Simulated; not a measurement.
WAu:

```
W Au
1.0
     0.00000    2.74798    2.74798
     2.74798    0.00000    2.74798
     2.74798    2.74798    0.00000
W Au
1 1
Direct
  0.00000 0.00000 0.00000
  0.75000 0.75000 0.75000
```

The cell was built by a generator and needn't be a form met in nature.

| Item | Value |
| --- | --- |
| Program | unnamed code |
| Task | relaxation of cell and atoms |
| Functional | HF |
| Potentials or basis | built-in PAW |
| Cutoff | 420 eV (not typed: the program's choice for these potentials) |
| k mesh | 4 × 4 × 4 |
| Occupations | fermi-dirac, width 0.05 eV |
| Spin | no spin polarisation |

At the start: volume 20.75 Å³/atom.

Q: How do energy, volume and symmetry change on relaxing?

A: It ends after 6 steps and the volume is 25.99 Å³/atom (+25.2 %); space group F-43m (No. 216, to 0.05 Å).

The path:
| step | energy change (eV) | largest force (eV/Å) | volume (Å³) |
| --- | --- | --- | --- |
| 1 | 0.0000 | 0.0000 | 41.50 |
| 2 | -0.8217 | 0.0000 | 47.87 |
| 3 | -0.9116 | 0.0000 | 50.50 |
| 4 | -0.9211 | 0.0000 | 51.74 |
| 5 | -0.9209 | 0.0000 | 51.97 |
| 6 | -0.9542 | 0.0000 | 51.97 |

Final structure:
```
CELL_PARAMETERS angstrom
0.00000 2.96196 2.96196
2.96196 0.00000 2.96196
2.96196 2.96196 0.00000
ATOMIC_POSITIONS crystal
W 0.00000 0.00000 0.00000
Au 0.75000 0.75000 0.75000
```

Caveat: the k mesh is coarse (spacing up to 0.50 Å⁻¹), so the values aren't converged, least of all with exact exchange; the volume moved by over 15 %; the plane-wave basis is chosen anew once the cell has moved, so the energies of steps on either side of that aren't comparable; the pressure holds a Pulay correction of +0.3 GPa for the finite cutoff; the PAW data sets come from PBE, with cores solved anew for the run's functional, which leaves a small shift of forces and pressure.

Cost: a run of the HF cell relaxation behind this (2 atoms in its input) needed 80 s of wall time on 2 threads of Arm Neoverse V1, with a peak memory of 0.77 GiB. Launch command: `dft run input.yaml --threads 2 --pin off --max-ram 5632MiB --backend cpu --events-out ev --progress --plain --runs-dir out`. The host was shared with other jobs. The program was a development build.
